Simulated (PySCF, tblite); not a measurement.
**C3H13BN2Si: geometry, infrared bands and NMR shifts**

Aim: predict the infrared bands and NMR shifts of C3H13BN2Si (`CNB(C)NC[SiH3]`).

The runs use tblite 0.8.0 and PySCF 2.14.0, with density-fitted response routines of our own; the level of theory stands in each step. All values are computed, except where a source is named. Atoms are numbered from 0 throughout.

### 1 Starting geometry

20 atoms, charge 0, multiplicity 1; geometry from: force field or distance geometry start.

Bonds of the start (Å): C0–N1 1.44, N1–B2 1.54, B2–C3 1.59, B2–N4 1.49, N4–C5 1.42, C5–Si6 1.88, C0–H7 1.10, C0–H8 1.10, C0–H9 1.13, N1–H10 1.04, C3–H11 1.13, C3–H12 1.11, C3–H13 1.10, N4–H14 1.03, C5–H15 1.10, C5–H16 1.11, Si6–H17 1.46, Si6–H18 1.45, Si6–H19 1.49.

### 2 Relaxing the molecule with GFN2-xTB

The job: settings as JSON, then the geometry in Å.

```
{"job": {"kind": "relax", "xc": "GFN2-xTB", "basis": "xTB"}, "charge": 0, "multiplicity": 1}
C     -2.246200     1.559200    -0.513700
N     -1.772800     0.398300    -1.218300
B     -0.722300    -0.401900    -0.431900
C     -1.328900    -1.509700     0.529800
N      0.623600     0.213200    -0.237100
C      1.640900    -0.706200     0.133400
Si     3.235200     0.267600     0.312400
H     -2.493600     1.397700     0.547800
H     -1.527100     2.382700    -0.620300
H     -3.201200     1.865000    -1.030600
H     -2.557800    -0.196900    -1.562400
H     -0.572100    -2.327500     0.715500
H     -2.300100    -1.916800     0.180000
H     -1.517500    -1.093100     1.533500
H      0.652600     1.157800     0.172500
H      1.816100    -1.416200    -0.684400
H      1.411700    -1.318100     1.031700
H      2.867100     1.564300     0.885100
H      3.811600     0.507400    -0.993600
H      4.175600    -0.416000     1.247500
```

Launch:

```console
$ OMP_NUM_THREADS=1 python probes_run.py task.json out
```

One launch serves the whole session: the jobs run in the order shown.

Standard output:

```text
step      E/eV     max force
  0    -594.22038    2.991
  1    -594.54208    1.224
  2    -594.65171    0.885
  3    -594.72182    0.861
  4    -594.77904    0.615
  5    -594.81771    0.642
  6    -594.87727    0.687
  7    -594.94021    0.850
  8    -594.99782    0.688
  9    -595.05410    0.712
 10    -595.10186    0.621
 11    -595.13778    0.741
 12    -595.15153    1.215
 13    -595.19243    0.414
 14    -595.21825    0.352
 15    -595.26478    0.465
 16    -595.31171    0.546
 17    -595.35140    0.473
 18    -595.38234    0.387
 19    -595.40621    0.327
 20    -595.42672    0.483
 21    -595.44771    0.446
 22    -595.46924    0.313
 23    -595.48532    0.289
 24    -595.49902    0.271
 25    -595.51467    0.276
 26    -595.53093    0.297
 27    -595.54660    0.320
 28    -595.56383    0.346
 29    -595.58376    0.361
 30    -595.61071    0.382
 31    -595.63956    0.393
 32    -595.65977    0.361
 33    -595.67238    0.283
 34    -595.68229    0.228
 35    -595.69204    0.168
 36    -595.70191    0.165
 37    -595.70682    0.167
 38    -595.71202    0.140
 39    -595.71699    0.152
 40    -595.72285    0.161
 41    -595.72859    0.162
 42    -595.73426    0.139
 43    -595.73923    0.149
 44    -595.74299    0.146
 45    -595.74584    0.139
 46    -595.74886    0.165
 47    -595.75303    0.163
 48    -595.75662    0.145
 49    -595.76039    0.179
 50    -595.76389    0.182
 51    -595.76761    0.193
 52    -595.77127    0.151
 53    -595.77445    0.132
 54    -595.77730    0.117
 55    -595.78058    0.130
 56    -595.78435    0.162
 57    -595.78766    0.112
 58    -595.78966    0.073
 59    -595.79067    0.074
 60    -595.79134    0.057
 61    -595.79190    0.045
 62    -595.79228    0.049
 63    -595.79256    0.052
 64    -595.79295    0.051
 65    -595.79356    0.072
 66    -595.79427    0.069
 67    -595.79481    0.044
 68    -595.79516    0.047
 69    -595.79545    0.051
 70    -595.79579    0.040
 71    -595.79610    0.037
 72    -595.79636    0.029
 73    -595.79662    0.043
 74    -595.79696    0.055
 75    -595.79738    0.060
 76    -595.79782    0.047
 77    -595.79824    0.050
 78    -595.79869    0.048
 79    -595.79918    0.059
 80    -595.79962    0.050
 81    -595.79993    0.035
 82    -595.80020    0.035
 83    -595.80051    0.053
 84    -595.80094    0.070
 85    -595.80149    0.062
 86    -595.80209    0.051
 87    -595.80276    0.055
 88    -595.80361    0.058
 89    -595.80456    0.055
 90    -595.80528    0.091
 91    -595.80559    0.058
 92    -595.80608    0.042
 93    -595.80663    0.042
 94    -595.80726    0.045
 95    -595.80805    0.047
 96    -595.80896    0.063
 97    -595.80966    0.078
 98    -595.81048    0.069
 99    -595.81125    0.049
100    -595.81184    0.041
101    -595.81228    0.054
102    -595.81270    0.077
103    -595.81315    0.070
104    -595.81368    0.053
105    -595.81422    0.044
106    -595.81445    0.047
107    -595.81476    0.035
108    -595.81499    0.033
109    -595.81518    0.040
110    -595.81533    0.036
111    -595.81547    0.024
112    -595.81558    0.020
113    -595.81564    0.018
114    -595.81569    0.014
115    -595.81573    0.013
116    -595.81577    0.016
117    -595.81582    0.018
118    -595.81588    0.020
119    -595.81597    0.021
120    -595.81606    0.023
121    -595.81618    0.029
122    -595.81632    0.028
123    -595.81649    0.029
124    -595.81666    0.029
125    -595.81678    0.030
126    -595.81689    0.026
127    -595.81701    0.023
128    -595.81714    0.021
129    -595.81731    0.032
130    -595.81751    0.051
131    -595.81773    0.055
132    -595.81791    0.040
133    -595.81805    0.025
134    -595.81818    0.028
135    -595.81833    0.034
136    -595.81851    0.038
137    -595.81872    0.032
138    -595.81889    0.027
139    -595.81904    0.029
140    -595.81922    0.038
141    -595.81951    0.049
142    -595.81988    0.047
143    -595.82024    0.047
144    -595.82056    0.058
145    -595.82091    0.062
146    -595.82134    0.044
147    -595.82154    0.032
148    -595.82172    0.024
149    -595.82185    0.028
150    -595.82204    0.034
151    -595.82232    0.035
152    -595.82260    0.038
153    -595.82281    0.035
154    -595.82299    0.040
155    -595.82320    0.043
156    -595.82350    0.041
157    -595.82442    0.049
158    -595.82476    0.040
159    -595.82524    0.043
160    -595.82573    0.050
161    -595.82636    0.053
162    -595.82713    0.076
163    -595.82782    0.077
164    -595.82810    0.158
165    -595.82957    0.109
166    -595.83086    0.088
167    -595.83310    0.091
168    -595.83635    0.145
169    -595.83987    0.172
170    -595.84275    0.216
171    -595.83942    0.422
172    -595.84804    0.173
173    -595.84941    0.165
174    -595.85047    0.083
175    -595.85152    0.085
176    -595.85233    0.088
177    -595.85292    0.062
178    -595.85340    0.069
179    -595.85387    0.079
180    -595.85440    0.053
181    -595.85490    0.046
182    -595.85535    0.068
183    -595.85576    0.068
184    -595.85616    0.052
185    -595.85701    0.045
186    -595.85743    0.047
187    -595.85792    0.050
188    -595.85830    0.054
189    -595.85880    0.048
190    -595.85938    0.048
191    -595.85997    0.053
192    -595.86052    0.072
193    -595.86094    0.104
194    -595.86172    0.077
195    -595.86261    0.082
196    -595.86397    0.070
197    -595.86485    0.057
198    -595.86563    0.084
199    -595.86612    0.065
200    -595.86682    0.045
201    -595.86737    0.087
202    -595.86804    0.051
203    -595.86842    0.038
204    -595.86881    0.039
205    -595.86908    0.057
206    -595.86914    0.065
207    -595.86945    0.048
208    -595.86963    0.027
209    -595.86981    0.027
210    -595.86995    0.024
211    -595.87002    0.021
212    -595.87010    0.017
213    -595.87014    0.017
214    -595.87018    0.016
215    -595.87022    0.022
216    -595.87028    0.020
217    -595.87033    0.020
218    -595.87040    0.018
219    -595.87048    0.017
220    -595.87057    0.023
221    -595.87066    0.025
222    -595.87075    0.021
223    -595.87084    0.020
224    -595.87092    0.021
225    -595.87103    0.030
226    -595.87117    0.041
227    -595.87136    0.044
228    -595.87158    0.031
229    -595.87177    0.024
230    -595.87189    0.020
231    -595.87198    0.031
232    -595.87207    0.031
233    -595.87219    0.029
234    -595.87242    0.027
235    -595.87251    0.028
236    -595.87264    0.020
237    -595.87273    0.016
238    -595.87279    0.011
239    -595.87281    0.013
240    -595.87283    0.009
```

Along the way: (not every step is listed)

```tsv
step	energy from step 0 (eV)	largest force (eV/Å)
0	0.0000	2.9913
1	-0.3217	1.2240
2	-0.4313	0.8855
3	-0.5014	0.8606
4	-0.5587	0.6146
5	-0.5973	0.6424
6	-0.6569	0.6872
7	-0.7198	0.8500
8	-0.7774	0.6878
30	-1.3903	0.3818
52	-1.5509	0.1514
74	-1.5766	0.0553
96	-1.5886	0.0633
118	-1.5955	0.0203
140	-1.5988	0.0384
162	-1.6068	0.0761
184	-1.6358	0.0524
206	-1.6488	0.0655
228	-1.6512	0.0312
235	-1.6521	0.0280
236	-1.6523	0.0199
237	-1.6524	0.0162
238	-1.6524	0.0108
239	-1.6524	0.0131
240	-1.6525	0.0086
```

Distances of close pairs at the start and the end, largest changes first:

```tsv
bond	before (Å)	after (Å)	change (Å)
N1–B2	1.537	1.411	-0.126
B2–N4	1.493	1.404	-0.089
C3–H11	1.130	1.089	-0.041
N1–H10	1.044	1.007	-0.037
C5–Si6	1.877	1.909	+0.033
C0–H9	1.128	1.098	-0.030
N4–C5	1.420	1.450	+0.030
Si6–H19	1.492	1.465	-0.027
```

The end geometry stands in the next job.

### 3 Harmonic vibrations with GFN2-xTB

The job: settings as JSON, then the geometry in Å.

```
{"job": {"kind": "ir", "xc": "GFN2-xTB", "basis": "xTB"}, "charge": 0, "multiplicity": 1}
C     -2.036857     1.750215    -0.966564
N     -1.948404     0.528758    -0.203506
B     -0.839216    -0.324207    -0.023170
C     -1.017966    -1.629036     0.878569
N      0.393546    -0.031121    -0.627278
C      1.651604    -0.727487    -0.440499
Si     2.766428     0.215761     0.789690
H     -2.736890     2.444463    -0.496047
H     -1.061476     2.233948    -1.008746
H     -2.375635     1.570662    -1.995489
H     -2.842405     0.232421     0.152581
H     -0.800585    -2.537847     0.319798
H     -2.030297    -1.724940     1.264644
H     -0.345840    -1.615254     1.734840
H      0.501555     0.807947    -1.174104
H      2.146412    -0.851357    -1.411095
H      1.437243    -1.729886    -0.070892
H      2.054753     0.375963     2.056812
H      3.060245     1.539908     0.229417
H      4.018636    -0.518231     0.988001
```

Standard output:

```text
mode    cm-1     km/mol
  1      36.7      0.23
  2      62.3      0.07
  3      68.5      0.79
  4     113.2      0.00
  5     126.3      0.34
  6     155.0      0.17
  7     209.3      0.70
  8     236.1      2.71
  9     260.5      0.49
 10     378.8      1.12
 11     410.8      4.10
 12     477.9     28.92
 13     497.0     29.96
 14     513.2     56.09
 15     545.0     70.75
 16     558.3     81.82
 17     710.8      9.71
 18     735.6     15.13
 19     764.4     65.64
 20     790.5    400.11
 21     794.4    184.36
 22     805.5    184.16
 23     872.7      1.64
 24     877.1     70.17
 25    1052.9     24.14
 26    1072.2      8.04
 27    1105.4     12.27
 28    1130.3     11.26
 29    1161.1     26.70
 30    1256.7     34.36
 31    1269.1     32.16
 32    1314.6     96.82
 33    1395.8     35.38
 34    1418.6     74.12
 35    1424.4     28.75
 36    1466.3    238.55
 37    1470.5    240.45
 38    1494.2     10.13
 39    1503.8     51.54
 40    1516.7      0.45
 41    1521.7     17.56
 42    2231.5    334.81
 43    2252.0    339.91
 44    2279.3    264.72
 45    2884.8     80.57
 46    2894.9     82.94
 47    2966.4     65.50
 48    2994.0     24.54
 49    3004.2     34.28
 50    3010.0     59.13
 51    3017.9     60.44
 52    3032.4     41.60
 53    3461.5      7.05
 54    3475.2      3.29
```

Which atoms move in the most intense modes:

```tsv
cm⁻¹	km/mol	atoms
790	400.1	H19 32 %, H18 31 %, Si6 16 %, H17 15 %
794	184.4	H17 49 %, H18 44 %
806	184.2	H16 20 %, H15 19 %, C5 19 %, H19 15 %
1466	238.6	H16 28 %, H15 21 %, B2 14 %
1470	240.4	H15 25 %, H16 18 %, B2 17 %, N4 14 %
2232	334.8	H18 96 %
2252	339.9	H19 96 %
2279	264.7	H17 96 %
```

### 4 Shielding tensors: PBE0/pcSseg-1

The job, as its differences from that of step 3:

```diff
@@ -1,2 +1,2 @@
-{"job": {"kind": "ir", "xc": "GFN2-xTB", "basis": "xTB"}, "charge": 0, "multiplicity": 1}
+{"job": {"kind": "nmr", "xc": "PBE0", "basis": "pcSseg-1"}, "charge": 0, "multiplicity": 1}
 C     -2.036857     1.750215    -0.966564
```

Method: GIAO PBE0/pcSseg-1 NMR shielding, non-relativistic, gas phase.

Standard output:

```text
coarse grid: 16152 points
cycle   1  E = -545.4803363745  dE =  5.027e-01  |g| = 5.244e-01  |ddm| = 3.731e+00
cycle   2  E = -545.4598678573  dE =  2.047e-02  |g| = 6.115e-01  |ddm| = 1.064e+00
cycle   3  E = -545.5503769578  dE = -9.051e-02  |g| = 5.883e-02  |ddm| = 6.216e-01
cycle   4  E = -545.5509280726  dE = -5.511e-04  |g| = 2.921e-02  |ddm| = 5.853e-02
cycle   5  E = -545.5511126700  dE = -1.846e-04  |g| = 5.438e-03  |ddm| = 2.246e-02
cycle   6  E = -545.5511178619  dE = -5.192e-06  |g| = 2.366e-03  |ddm| = 4.838e-03
final grid: 148584 points
cycle   7  E = -545.5852431991  dE = -4.174e-05  |g| = 9.950e-03  |ddm| = 2.703e-02
cycle   8  E = -545.5852313278  dE =  1.187e-05  |g| = 1.247e-02  |ddm| = 1.712e-02
cycle   9  E = -545.5852662876  dE = -3.496e-05  |g| = 1.062e-03  |ddm| = 9.302e-03
cycle  10  E = -545.5852665177  dE = -2.301e-07  |g| = 2.429e-04  |ddm| = 7.986e-04
cycle  11  E = -545.5852665295  dE = -1.184e-08  |g| = 8.592e-05  |ddm| = 2.537e-04
cycle  12  E = -545.5852665311  dE = -1.525e-09  |g| = 2.735e-05  |ddm| = 8.342e-05
cycle  13  E = -545.5852665312  dE = -1.567e-10  |g| = 4.109e-06  |ddm| = 2.069e-05
converged SCF energy = -545.5852665312

GIAO shielding tensors (ppm)
atom      isotropic    diamagn.    paramagn.     s11        s22        s33       span
  0 C      156.941     244.267     -87.326    131.924    153.100    185.799     53.875
  1 N      193.907     322.297    -128.391    150.255    198.451    233.014     82.758
  2 B       74.420     196.103    -121.682     53.870     62.094    107.296     53.426
  3 C      186.533     254.167     -67.634    181.917    185.082    192.599     10.682
  4 N      192.957     324.568    -131.611    133.188    213.038    232.646     99.458
  5 C      157.572     247.414     -89.842    132.675    147.704    192.338     59.663
  6 Si     421.999     879.676    -457.678    385.559    411.555    468.882     83.324
  7 H       29.020      28.043       0.977     24.147     26.980     35.932     11.784
  8 H       29.117      31.685      -2.567     24.403     29.452     33.497      9.093
  9 H       28.907      28.354       0.553     23.825     26.556     36.340     12.514
 10 H       29.665      33.929      -4.264     20.630     31.026     37.338     16.707
 11 H       31.424      31.996      -0.572     27.055     29.730     37.488     10.433
 12 H       32.012      32.140      -0.128     27.416     30.447     38.174     10.758
 13 H       31.466      33.195      -1.729     26.818     30.562     37.018     10.200
 14 H       29.741      37.096      -7.355     21.076     32.124     36.023     14.947
 15 H       28.844      29.493      -0.650     23.426     27.682     35.423     11.997
 16 H       28.738      31.833      -3.095     24.068     29.987     32.157      8.089
 17 H       28.071      29.800      -1.729     24.588     27.542     32.083      7.495
 18 H       28.029      29.334      -1.305     24.939     26.434     32.714      7.775
 19 H       27.801      28.278      -0.477     24.376     25.088     33.940      9.563
```

Run time: 35 s. Hardware: 1 thread of Arm Neoverse V2, shared host; peak memory 0.84 GiB.

Shifts follow as δ = σ(reference) − σ, with reference shieldings (ppm) from runs at the same level and on the same kind of geometry: ¹H TMS 31.72, ¹³C TMS 186.9, ²⁹Si TMS 349.2, ¹⁵N NH3 267.7, ¹¹B BF3·OEt2 100.1. The references are single molecules in the gas phase, so shifts against H2O, NH3, PH3, H3PO4 or CFCl3 are not on the usual liquid scales and can be off by tens of ppm. Atoms listed in one row are averaged.

```tsv
atoms	environment	σ (ppm)	δ (ppm)	δ scaled to CDCl3
C0	methyl carbon bonded to N	156.9	30.0	27.3
C5	sp3 CH2 bonded to N and Si	157.6	29.4	26.7
C3	methyl carbon bonded to B	186.5	0.4	-1.5
H17, H18, H19	hydrogen on a silicon bonded to C	27.97	3.75	–
H15, H16	hydrogen on an sp3 CH2 bonded to N and Si	28.79	2.93	2.86
H7, H8, H9	hydrogen on a methyl carbon bonded to N	29.01	2.70	2.65
H10	hydrogen on a nitrogen bonded to C, B	29.66	2.05	–
H14	hydrogen on a nitrogen bonded to C, B	29.74	1.98	–
H11, H12, H13	hydrogen on a methyl carbon bonded to B	31.63	0.08	0.18
N4	nitrogen bonded to C, B, H	193.0	74.8	–
N1	nitrogen bonded to C, B, H	193.9	73.8	–
B2	boron bonded to C, 2 N	74.4	25.6	–
Si6	silicon bonded to C, 3 H	422.0	-72.8	–
```

The scaled column applies a straight-line fit of computed shieldings to shifts measured in CDCl3 (root-mean-square error 0.16 ppm for H, 1.9 ppm for C).

The run also stored atomic charges by several schemes (e):

```tsv
atoms	Mulliken	IAO	Hirshfeld	ESP fit
C0	-0.10	-0.30	-0.06	-0.24
N1	-0.55	-0.42	-0.20	-0.57
B2	0.53	0.27	0.16	0.58
C3	-0.55	-0.58	-0.20	-0.83
N4	-0.55	-0.42	-0.19	-0.62
C5	-0.31	-0.41	-0.10	-0.11
Si6	0.49	0.59	0.30	0.37
```

Mayer bond orders: C0–N1 0.98, N1–B2 1.19, B2–C3 0.99, B2–N4 1.16, N4–C5 0.95, C5–Si6 0.92.

### 5 Outcome

```
                                                              quantity                                   value
                             strongest single infrared mode (GFN2-xTB)                    790 cm⁻¹, 400 km/mol
                                          zero-point energy (GFN2-xTB)                          101.6 kcal/mol
                                ¹³C shifts against TMS (PBE0/pcSseg-1)                     30.0, 29.4, 0.4 ppm
¹H shifts against TMS (PBE0/pcSseg-1, means over atoms taken as alike)  3.75, 2.93, 2.70, 2.05, 1.98, 0.08 ppm
                                ¹⁵N shifts against NH3 (PBE0/pcSseg-1)                          74.8, 73.8 ppm
                           ¹¹B shifts against BF3·OEt2 (PBE0/pcSseg-1)                                25.6 ppm
                               ²⁹Si shifts against TMS (PBE0/pcSseg-1)                               -72.8 ppm
```

What this shows: Over 240 steps the energy fell by 1.652 eV; of the close pairs, N1–B2 changed most, 1.537 to 1.411 Å. All 54 modes are real, so the xTB geometry is a minimum. GFN2-xTB is a fitted tight-binding method: band positions and strengths are rough. Its intensities can rank the bands wrongly. At PBE0/pcSseg-1: Shielding is most anisotropic at N4 (span 99 ppm, paramagnetic term -132 ppm).
